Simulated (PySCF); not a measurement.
**C4H3O5S−: runs on many settings**

Which settings matter for C4H3O5S− (`O=S(=O)(O)c1ccc([O-])o1`), and how do bad ones show?

Programs: PySCF 2.14.0, with density-fitted response routines of our own. Each step states its level of theory. These are calculated values for one molecule in the gas phase, unless marked as measured. Atoms are numbered from 0 throughout.

## Step 1: Starting geometry

13 atoms, charge -1, multiplicity 1; geometry from: GFN2-xTB.

Bonds of the start (Å): O0–S1 1.44, S1–O2 1.44, S1–O3 1.62, S1–C4 1.74, C4–C5 1.36, C5–C6 1.40, C6–C7 1.40, C7–O8 1.23, C7–O9 1.42, O9–C4 1.38, O3–H10 0.97, C5–H11 1.07, C6–H12 1.07.

## Step 2: Nuclear shieldings: PBE0/pcSseg-1

What the job is given:

```
{"job": {"kind": "nmr", "xc": "PBE0", "basis": "pcSseg-1"}, "charge": -1, "multiplicity": 1}
O     -2.230397    -0.022929     1.922087
S     -1.924786     0.057128     0.516084
O     -2.757029    -0.763545    -0.326811
O     -2.106775     1.596986     0.051960
C     -0.229970    -0.168339     0.193366
C      0.641615    -1.207423     0.328271
C      1.894499    -0.762667    -0.108587
C      1.772377     0.574207    -0.515635
O      2.556738     1.402354    -0.968294
O      0.412375     0.939059    -0.316963
H     -1.222617     1.859336    -0.237735
H      0.383141    -2.178948     0.704962
H      2.806441    -1.324731    -0.139025
```

Method: GIAO PBE0/pcSseg-1 NMR shielding, non-relativistic, gas phase.

Run with:

```sh
> OMP_NUM_THREADS=1 python probes_run.py task.json out
```

The driver reads the jobs from task.json and runs them one after another.

Output:

```text
coarse grid: 13264 points
cycle   1  E = -927.2170352872  dE =  2.850e+00  |g| = 1.520e+00  |ddm| = 3.950e+00
cycle   2  E = -925.9476371397  dE =  1.269e+00  |g| = 2.984e+00  |ddm| = 4.064e+00
cycle   3  E = -927.5762356738  dE = -1.629e+00  |g| = 5.220e-01  |ddm| = 3.276e+00
cycle   4  E = -927.6307626900  dE = -5.453e-02  |g| = 1.789e-01  |ddm| = 6.049e-01
cycle   5  E = -927.6358657529  dE = -5.103e-03  |g| = 6.664e-02  |ddm| = 1.591e-01
cycle   6  E = -927.6367136919  dE = -8.479e-04  |g| = 1.867e-02  |ddm| = 5.755e-02
cycle   7  E = -927.6367788469  dE = -6.516e-05  |g| = 4.874e-03  |ddm| = 1.753e-02
cycle   8  E = -927.6367836896  dE = -4.843e-06  |g| = 1.248e-03  |ddm| = 5.583e-03
final grid: 128736 points
cycle   9  E = -927.7490209990  dE = -2.134e-05  |g| = 1.555e-02  |ddm| = 3.703e-02
cycle  10  E = -927.7489444971  dE =  7.650e-05  |g| = 2.527e-02  |ddm| = 3.096e-02
cycle  11  E = -927.7490629019  dE = -1.184e-04  |g| = 2.408e-03  |ddm| = 2.126e-02
cycle  12  E = -927.7490640216  dE = -1.120e-06  |g| = 6.526e-04  |ddm| = 2.762e-03
cycle  13  E = -927.7490640892  dE = -6.764e-08  |g| = 2.515e-04  |ddm| = 6.834e-04
cycle  14  E = -927.7490641010  dE = -1.178e-08  |g| = 6.387e-05  |ddm| = 2.366e-04
cycle  15  E = -927.7490641018  dE = -7.433e-10  |g| = 2.610e-05  |ddm| = 7.767e-05
converged SCF energy = -927.7490641018

GIAO shielding tensors (ppm)
atom      isotropic    diamagn.    paramagn.     s11        s22        s33       span
  0 O       88.899     397.965    -309.066     70.131     73.421    123.145     53.014
  1 S      196.489    1047.714    -851.224     40.197    144.855    404.415    364.218
  2 O       89.306     398.607    -309.301     70.486     73.507    123.926     53.440
  3 O      152.389     397.480    -245.092     46.260    138.025    272.882    226.622
  4 C       61.146     266.564    -205.418     18.067     69.939     95.432     77.365
  5 C       66.065     253.149    -187.085    -15.973     48.820    165.346    181.319
  6 C      111.323     257.612    -146.289     69.802    114.599    149.568     79.766
  7 C       15.229     242.371    -227.141    -75.269     41.262     79.695    154.964
  8 O       53.552     399.926    -346.374    -83.358    -36.571    280.587    363.945
  9 O       64.824     408.220    -343.396    -97.798    142.650    149.621    247.419
 10 H       24.222      35.318     -11.095     13.759     24.496     34.411     20.652
 11 H       25.241      33.250      -8.008     23.975     24.654     27.094      3.119
 12 H       27.637      32.412      -4.775     24.466     27.931     30.514      6.048
```

Wall time 34 s (1 thread of Arm Neoverse V2, shared host); peak memory 0.83 GiB.

Shifts follow as δ = σ(reference) − σ, with reference shieldings (ppm) from runs at the same level and on the same kind of geometry: 1H TMS 31.72, 13C TMS 186.9, 17O H2O 336.1, 33S CS2 504. The references are single molecules in the gas phase, so shifts against H2O, NH3, PH3, H3PO4 or CFCl3 are not on the usual liquid scales and can be off by tens of ppm. Atoms listed in one row are averaged.

| atoms | environment | σ (ppm) | δ (ppm) |
| --- | --- | --- | --- |
| C7 | substituted aromatic carbon next to the ring oxygen | 15.2 | 171.7 |
| C4 | aromatic carbon bearing sulfur | 61.1 | 125.8 |
| C5 | aromatic CH | 66.1 | 120.9 |
| C6 | aromatic CH | 111.3 | 75.6 |
| H10 | hydrogen on an oxygen bonded to S | 24.22 | 7.49 |
| H11 | hydrogen on an aromatic CH | 25.24 | 6.48 |
| H12 | hydrogen on an aromatic CH | 27.64 | 4.08 |
| O8 | oxygen bonded to C | 53.6 | 282.5 |
| O9 | aromatic ring oxygen | 64.8 | 271.3 |
| O0, O2 | S=O oxygen | 89.1 | 247.0 |
| O3 | oxygen bonded to S, H | 152.4 | 183.7 |
| S1 | sulfonyl sulfur | 196 | 307 |

Charges from the same density, by scheme (e):

| atoms | Mulliken | IAO | Hirshfeld | ESP fit |
| --- | --- | --- | --- | --- |
| O0, O2 | -0.55 | -0.89 | -0.37 | -0.59 |
| S1 | 1.28 | 2.15 | 0.51 | 1.25 |
| O3 | -0.47 | -0.75 | -0.24 | -0.55 |
| C4 | -0.11 | -0.23 | -0.06 | -0.28 |
| C5 | -0.09 | -0.18 | -0.10 | -0.12 |
| C6 | -0.30 | -0.38 | -0.18 | -0.58 |
| C7 | 0.46 | 0.44 | 0.11 | 0.69 |
| O8 | -0.51 | -0.58 | -0.40 | -0.66 |
| O9 | -0.53 | -0.35 | -0.12 | -0.29 |

Mayer bond orders: O0–S1 1.78, S1–O2 1.78, S1–O3 0.95, S1–C4 1.00, C4–C5 1.46, C5–C6 1.33, C6–C7 1.31, C7–O8 1.88, C7–O9 0.90, O9–C4 0.92.

Ring of atoms C4, C5, C6, C7, O9: NICS(0) -9.9, NICS(1) -6.6, NICS(1)zz -14.2 ppm (means of both faces).

## Step 3: Excited states and response: PBE0/def2-SVPD

Settings changed since step 2:

```diff
@@ -1,2 +1,2 @@
-{"job": {"kind": "nmr", "xc": "PBE0", "basis": "pcSseg-1"}, "charge": -1, "multiplicity": 1}
+{"job": {"kind": "uv", "xc": "PBE0", "basis": "def2-SVPD", "nstates": 6, "ntriplets": 2}, "charge": -1, "multiplicity": 1}
 O     -2.230397    -0.022929     1.922087
```

Level: TDDFT PBE0/def2-SVPD, vertical, gas phase, core orbitals frozen in the response.

Output:

```text
coarse grid: 13264 points
cycle   1  E = -926.8083046625  dE =  2.760e+00  |g| = 1.438e+00  |ddm| = 6.853e+00
cycle   2  E = -925.5310911940  dE =  1.277e+00  |g| = 2.914e+00  |ddm| = 5.954e+00
cycle   3  E = -927.1528000069  dE = -1.622e+00  |g| = 4.967e-01  |ddm| = 4.861e+00
cycle   4  E = -927.2046212756  dE = -5.182e-02  |g| = 1.677e-01  |ddm| = 8.159e-01
cycle   5  E = -927.2094253270  dE = -4.804e-03  |g| = 6.417e-02  |ddm| = 2.469e-01
cycle   6  E = -927.2102732036  dE = -8.479e-04  |g| = 1.580e-02  |ddm| = 1.014e-01
cycle   7  E = -927.2103215924  dE = -4.839e-05  |g| = 4.761e-03  |ddm| = 2.995e-02
cycle   8  E = -927.2103265168  dE = -4.924e-06  |g| = 1.261e-03  |ddm| = 9.586e-03
final grid: 128736 points
cycle   9  E = -927.3470572293  dE = -2.886e-05  |g| = 1.445e-02  |ddm| = 1.658e-01
cycle  10  E = -927.3469821816  dE =  7.505e-05  |g| = 2.407e-02  |ddm| = 4.588e-02
cycle  11  E = -927.3470970539  dE = -1.149e-04  |g| = 2.321e-03  |ddm| = 3.120e-02
cycle  12  E = -927.3470982032  dE = -1.149e-06  |g| = 6.094e-04  |ddm| = 3.610e-03
cycle  13  E = -927.3470982663  dE = -6.308e-08  |g| = 2.549e-04  |ddm| = 1.140e-03
cycle  14  E = -927.3470982792  dE = -1.291e-08  |g| = 6.719e-05  |ddm| = 4.480e-04
cycle  15  E = -927.3470982801  dE = -8.852e-10  |g| = 2.721e-05  |ddm| = 1.576e-04
converged SCF energy = -927.3470982801

Static polarisability (au): isotropic 94.436, principal 64.847 88.725 129.736

Singlet excitations
state   eV       nm        f      main configurations
  1   4.0606    305.3   0.00005   H->L 0.90
  2   4.4553    278.3   0.00041   H->L+2 0.89
  3   4.5687    271.4   0.29821   H->L+1 0.97
  4   4.7486    261.1   0.00285   H->L+3 0.88
  5   5.1207    242.1   0.00006   H->L+5 0.88
  6   5.2499    236.2   0.00469   H->L+4 0.98

Triplet excitations (Tamm-Dancoff, eV): 3.0257 3.9878
```

Wall time 61 s (1 thread of Arm Neoverse V2, shared host); peak memory 0.99 GiB.

The orbitals next to the gap, with their largest atomic shares:

| orbital | eV | atoms |
| --- | --- | --- |
| HOMO−3 | -4.92 | O0 38 %, O2 38 %, O3 15 % |
| HOMO−2 | -4.48 | C5 31 %, C6 20 %, O9 18 % |
| HOMO−1 | -3.60 | O8 70 %, C7 10 %, O9 8 % |
| HOMO | -1.41 | C4 24 %, C6 22 %, O8 21 % |
| LUMO | 3.65 | S1 35 %, O3 18 %, O9 8 % |
| LUMO+1 | 3.76 | C5 26 %, C4 17 %, O9 10 % |
| LUMO+2 | 4.04 | S1 48 %, H11 11 %, O2 9 % |

With each of the 6 states as a Gaussian band of 0.4 eV half-width at 1/e, the curve within the window shown has maxima at 271 nm (ε 12,000) L/(mol cm). Beyond the last state computed it falls off for lack of states. The curve at chosen wavelengths:

| nm | ε (L/mol/cm) |
| --- | --- |
| 223 | 140 |
| 228 | 282 |
| 234 | 679 |
| 239 | 1401 |
| 244 | 2683 |
| 250 | 5036 |
| 255 | 7433 |
| 261 | 10149 |
| 266 | 11680 |
| 271 | 12195 |
| 277 | 11447 |
| 282 | 9969 |
| 287 | 8102 |
| 293 | 5825 |
| 298 | 4167 |
| 303 | 2840 |
| 309 | 1694 |
| 314 | 1057 |
| 319 | 637 |
| 325 | 334 |
| 330 | 190 |
| 336 | 94 |
| 341 | 51 |
| 346 | 27 |
| 352 | 13 |
| 357 | 7 |

Ground-state properties from the same run:

| property | computed |
| --- | --- |
| polarisability (Å³) | 13.99 |
| HOMO–LUMO gap (eV) | 5.06 |
| −ε(HOMO) (eV) | 1.41 |

## Step 4: Shielding tensors: B3LYP/IGLO-II

Settings changed since step 3:

```diff
@@ -1,2 +1,2 @@
-{"job": {"kind": "uv", "xc": "PBE0", "basis": "def2-SVPD", "nstates": 6, "ntriplets": 2}, "charge": -1, "multiplicity": 1}
+{"job": {"kind": "nmr", "xc": "B3LYP", "basis": "IGLO-II", "pop": false}, "charge": -1, "multiplicity": 1}
 O     -2.230397    -0.022929     1.922087
```

Level: GIAO B3LYP/IGLO-II NMR shielding, non-relativistic, gas phase.

Output:

```text
coarse grid: 13264 points
cycle   1  E = -928.1656764211  dE =  2.797e+00  |g| = 1.702e+00  |ddm| = 3.652e+00
cycle   2  E = -926.2200063732  dE =  1.946e+00  |g| = 3.630e+00  |ddm| = 3.963e+00
cycle   3  E = -928.5567356722  dE = -2.337e+00  |g| = 6.849e-01  |ddm| = 3.390e+00
cycle   4  E = -928.6475959291  dE = -9.086e-02  |g| = 2.669e-01  |ddm| = 7.186e-01
cycle   5  E = -928.6587663381  dE = -1.117e-02  |g| = 1.015e-01  |ddm| = 2.075e-01
cycle   6  E = -928.6606706694  dE = -1.904e-03  |g| = 2.971e-02  |ddm| = 7.564e-02
cycle   7  E = -928.6608291046  dE = -1.584e-04  |g| = 8.372e-03  |ddm| = 2.259e-02
cycle   8  E = -928.6608430779  dE = -1.397e-05  |g| = 1.925e-03  |ddm| = 7.725e-03
cycle   9  E = -928.6608436791  dE = -6.012e-07  |g| = 8.823e-04  |ddm| = 1.883e-03
final grid: 128736 points
cycle  10  E = -928.6904365963  dE = -6.244e-05  |g| = 6.094e-03  |ddm| = 2.686e-02
cycle  11  E = -928.6904236091  dE =  1.299e-05  |g| = 9.949e-03  |ddm| = 9.053e-03
cycle  12  E = -928.6904418508  dE = -1.824e-05  |g| = 1.266e-03  |ddm| = 7.194e-03
cycle  13  E = -928.6904421295  dE = -2.786e-07  |g| = 4.876e-04  |ddm| = 1.355e-03
cycle  14  E = -928.6904421770  dE = -4.758e-08  |g| = 1.318e-04  |ddm| = 4.162e-04
cycle  15  E = -928.6904421796  dE = -2.564e-09  |g| = 5.142e-05  |ddm| = 1.065e-04
cycle  16  E = -928.6904421801  dE = -5.027e-10  |g| = 1.348e-05  |ddm| = 4.410e-05
converged SCF energy = -928.6904421801

GIAO shielding tensors (ppm)
atom      isotropic    diamagn.    paramagn.     s11        s22        s33       span
  0 O       82.136     405.425    -323.289     51.068     76.278    119.062     67.994
  1 S      174.406    1050.223    -875.817     15.154    123.220    384.844    369.690
  2 O       82.566     405.752    -323.185     51.364     76.355    119.980     68.616
  3 O      144.675     398.287    -253.612     35.942    132.033    266.049    230.107
  4 C       55.264     256.551    -201.286     11.151     63.588     91.054     79.902
  5 C       64.941     255.479    -190.538    -17.069     49.642    162.250    179.319
  6 C      108.929     257.269    -148.339     66.991    113.342    146.456     79.465
  7 C       12.562     245.347    -232.785    -76.624     38.978     75.333    151.957
  8 O       58.997     398.121    -339.124    -70.384    -29.090    276.465    346.849
  9 O       58.925     406.409    -347.483   -100.013    137.420    139.368    239.381
 10 H       24.789      33.184      -8.394     15.056     24.971     34.340     19.285
 11 H       25.997      32.748      -6.751     24.998     25.034     27.958      2.960
 12 H       28.242      32.344      -4.102     25.561     28.639     30.527      4.966
```

Wall time 45 s (1 thread of Arm Neoverse V2, shared host); peak memory 0.96 GiB.

Key values: δ C7 171.5, C4 128.8, C5 119.2, C6 75.2, H10 7.48, H11 6.28 ppm.

(Continued in part 2 of 2.)
